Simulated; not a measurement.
# GeBr2: from a guess to a relaxed structure

The task: take a trial cell of GeBr2 to zero force and stress.

Method: DFT PBE, scalar-relativistic, plane waves, PAW.

2 further runs of the same task are left out: 1 that didn't finish, 1 set aside as unsound or not needed.

### 1 Starting point

Symmetry: P4/mmm, No. 123, tetragonal system. Conventional cell: a = 3.706 Å, b = 3.706 Å, c = 5.241 Å, α = 90.00°, β = 90.00°, γ = 90.00°. Ge (site symmetry 4/mmm) has 6 Br at 2.62 Å as nearest neighbours. Around Br (site symmetry 4/mmm) lie 2 Ge at 2.62 Å. Br (site symmetry 4/mmm) is surrounded by 4 Ge at 2.62 Å.

Coordinates:

```cif
data_structure
_symmetry_space_group_name_H-M 'P 1'
_symmetry_Int_Tables_number 1
_cell_length_a 3.7061
_cell_length_b 3.7061
_cell_length_c 5.2413
_cell_angle_alpha 90.000
_cell_angle_beta 90.000
_cell_angle_gamma 90.000
_cell_volume 71.99
loop_
_atom_site_label
_atom_site_type_symbol
_atom_site_fract_x
_atom_site_fract_y
_atom_site_fract_z
_atom_site_occupancy
Ge1 Ge 0.00000 0.00000 0.00000 1
Br1 Br 0.00000 0.00000 0.50000 1
Br2 Br 0.50000 0.50000 0.00000 1
```

Recipe of the guess: ordered vacancies on the cation sites of rock salt (P4/mmm, No. 123). The dimensions are guesses.

### 2 A first look at the guess

Contents of input.yaml:

```yaml
crystal:
  lattice:
    - [3.7061481, 0.0, 0.0]
    - [0.0, 3.7061481, 0.0]
    - [0.0, 0.0, 5.24128491]
  atoms:
    - { symbol: Ge, position: [0.0, 0.0, 0.0] }
    - { symbol: Br, position: [0.0, 0.0, 0.5] }
    - { symbol: Br, position: [0.5, 0.5, 0.0] }
basis:
  ecutwfc: 420
kpoints:
  mp_grid: { grid: [6, 6, 4] }
hamiltonian:
  xc: pbe
scf:
  occupations: { method: gaussian, width: 0.1 }
  lower_state_search: "off"
output:
  forces: true
  stress: true
  eigenvalues: true
```

Started as:

```
dft run input.yaml --threads 1 --pin off --max-ram 2048MiB --backend cpu --events-out ev --progress --plain --runs-dir out
```

Standard output (excerpt; [...] marks lines left out):

```text
[...]
SCF converged after 6 iterations
Free energy (F): -9862.026269 eV
[...]
E sigma→0 (E₀):  -9862.026238 eV
Entropy (-TS):   -0.000063 eV (-0.021 meV/atom)
Fermi energy:    7.043677 eV
[...]
--- Forces (eV/Å), atoms counted from 1 ---
  atom   1  Ge     0.00000000     0.00000000     0.00000000
  atom   2  Br    -0.00000000    -0.00000000     0.00000000
  atom   3  Br     0.00000000    -0.00000000     0.00000000
[...]
--- Stress (GPa, compression-positive) ---
       14.418212       0.000000       0.000000
        0.000000      14.418212       0.000000
        0.000000       0.000000       5.533886
  P = ⅓ Tr σ = 11.4568 GPa (114.568 kbar)
--- Band table (eV; the first three rows and the last of 30) ---
  k-point 0: bands = ["-18.5025", "-18.5006", "-18.4772", "-18.4521", "-18.4521", "-10.5296", "-7.8259", "0.3888", "0.4065", "1.6487", "1.6487", "4.4648", "5.6228", "5.6228", "10.3162", "11.9301", "12.3153", "12.3153"]
[...]
```

Wall time 2 s (1 thread of Arm Neoverse V2, shared host); peak memory 0.32 GiB.

From the probe: pressure 11.5 GPa, largest force 0.00 eV/Å, gap on this mesh 0.38 eV. A guess like this is first relaxed loosely on the coarse mesh.

(Continued in part 2 of 4.)
